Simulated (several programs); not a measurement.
## Many methods on one cell: AlInSb2 (ordering on zincblende)

AlInSb2, ordered on the zincblende lattice (P-4m2) with 4 atoms a cell, relaxed with r2SCAN in the unnamed code, was computed with several methods. The symmetry is P-4m2 (No. 115, tetragonal); a = 4.498 Å, c = 6.359 Å in the conventional setting, 32.16 Å³ an atom. Around Al lie 4 Sb at 2.69 Å; around Sb lie 2 Al at 2.69 Å and 2 In at 2.82 Å; around In lie 4 Sb at 2.82 Å. Computed, not measured; no magnetism was allowed, and whether the structure is a known phase isn't checked.

Space group P-4m2 (No. 115). a = 4.498 Å, b = 4.498 Å, c = 6.359 Å, α = 90.00°, β = 90.00°, γ = 90.00°
```json
{"atom": "Al", "site": "1a", "symmetry": "-4m2", "x": "0.0000", "y": "0.0000", "z": "0.0000"}
{"atom": "Sb", "site": "2g", "symmetry": "2mm.", "x": "0.0000", "y": "0.5000", "z": "0.2330"}
{"atom": "In", "site": "1c", "symmetry": "-4m2", "x": "0.5000", "y": "0.5000", "z": "0.5000"}
```

Gaps and times are for a single point on this cell; volume and bulk modulus come from each method's own relaxation or energy curve at fixed shape, which is too stiff where a cell has free coordinates or axes. Times are rough, from shared hosts (Arm Neoverse V1; Intel Xeon 6975P-C; Intel Xeon Platinum 8259CL CPU @ 2.50GHz), and each method has its own mesh and cell size. A double dagger marks a value from a curve with shape and coordinates held. PM6 (MOPAC), PM7 (MOPAC) treat a cluster of cells at its zone centre, which samples few k points: where these miss a band edge, the gap comes out too large for that reason alone. Gaps from k meshes are read at a limited set of points (mesh, symmetry points, PBE's band edges), so each method's own least gap may be somewhat smaller. xTB and the PM methods were fitted mostly to molecules, and can miss a solid's gap by electronvolts. Minimal bases can be far off for gaps. Times of the plane-wave ladder aren't listed, since it ran on unlike processors and cards. GLLB-SC's gap includes the derivative discontinuity. G0W0 is at finite bands, cutoff and mesh. d marks a direct gap, i an indirect one (no mark: not told apart), a dash a value that wasn't computed or didn't pass its checks.

```json
{"method": "light PBE (260 eV and a coarse mesh)", "kind": "light plane-wave", "gap (eV)": "0.38 d", "own volume (Å³/atom)": "–", "bulk modulus (GPa)": "–", "atoms computed": "4", "processor time": "2.6 s"}
{"method": "PM6 (MOPAC)", "kind": "semi-empirical", "gap (eV)": "5.77", "own volume (Å³/atom)": "–", "bulk modulus (GPa)": "–", "atoms computed": "cluster", "processor time": "–"}
{"method": "PBE", "kind": "semilocal", "gap (eV)": "0.46 d", "own volume (Å³/atom)": "33.09", "bulk modulus (GPa)": "42‡", "atoms computed": "4", "processor time": "–"}
{"method": "PBE/SZV (CP2K)", "kind": "small basis", "gap (eV)": "0.68 d", "own volume (Å³/atom)": "33.63‡", "bulk modulus (GPa)": "47‡", "atoms computed": "4", "processor time": "–"}
{"method": "r2SCAN", "kind": "semilocal", "gap (eV)": "0.95 d", "own volume (Å³/atom)": "32.16", "bulk modulus (GPa)": "50‡", "atoms computed": "4", "processor time": "–"}
{"method": "PBE/single zeta (GPAW)", "kind": "small basis", "gap (eV)": "0.35 d", "own volume (Å³/atom)": "–", "bulk modulus (GPa)": "–", "atoms computed": "4", "processor time": "–"}
{"method": "PM7 (MOPAC)", "kind": "semi-empirical", "gap (eV)": "3.62", "own volume (Å³/atom)": "–", "bulk modulus (GPa)": "–", "atoms computed": "cluster", "processor time": "–"}
{"method": "PBE+SOC", "kind": "semilocal", "gap (eV)": "0.25 d", "own volume (Å³/atom)": "–", "bulk modulus (GPa)": "–", "atoms computed": "4", "processor time": "–"}
{"method": "GLLB-SC (GPAW)", "kind": "model potential", "gap (eV)": "1.12", "own volume (Å³/atom)": "–", "bulk modulus (GPa)": "–", "atoms computed": "4", "processor time": "–"}
{"method": "PBE/DZVP (CP2K)", "kind": "small basis", "gap (eV)": "0.49 d", "own volume (Å³/atom)": "33.36‡", "bulk modulus (GPa)": "42‡", "atoms computed": "4", "processor time": "–"}
{"method": "PBE0", "kind": "hybrid", "gap (eV)": "1.79 d", "own volume (Å³/atom)": "–", "bulk modulus (GPa)": "–", "atoms computed": "4", "processor time": "–"}
{"method": "HSE06", "kind": "hybrid", "gap (eV)": "1.19 d", "own volume (Å³/atom)": "–", "bulk modulus (GPa)": "–", "atoms computed": "4", "processor time": "–"}
{"method": "G0W0@r2SCAN (140 eV screening cutoff)", "kind": "many-body", "gap (eV)": "1.26", "own volume (Å³/atom)": "–", "bulk modulus (GPa)": "–", "atoms computed": "4", "processor time": "–"}
{"method": "G0W0@PBE (140 eV screening cutoff)", "kind": "many-body", "gap (eV)": "1.01", "own volume (Å³/atom)": "–", "bulk modulus (GPa)": "–", "atoms computed": "4", "processor time": "–"}
{"method": "G0W0@HSE06 (140 eV screening cutoff)", "kind": "many-body", "gap (eV)": "1.39", "own volume (Å³/atom)": "–", "bulk modulus (GPa)": "–", "atoms computed": "4", "processor time": "–"}
```

Against HSE06 (1.19 eV) and with closed or daggered gaps left aside, the nearest gap at the points sampled is that of G0W0@r2SCAN (140 eV screening cutoff) (+0.07 eV) and the farthest that of PM6 (MOPAC) (+4.58 eV). HSE06 is only a yardstick of convenience, and nearness to it can be luck.

Volumes against r2SCAN's: PBE +2.9 %.

Runs without a result: GFN1-xTB (tblite) (single point), GFN2-xTB (tblite) (single point).

Only the rows marked +SOC include spin-orbit coupling.
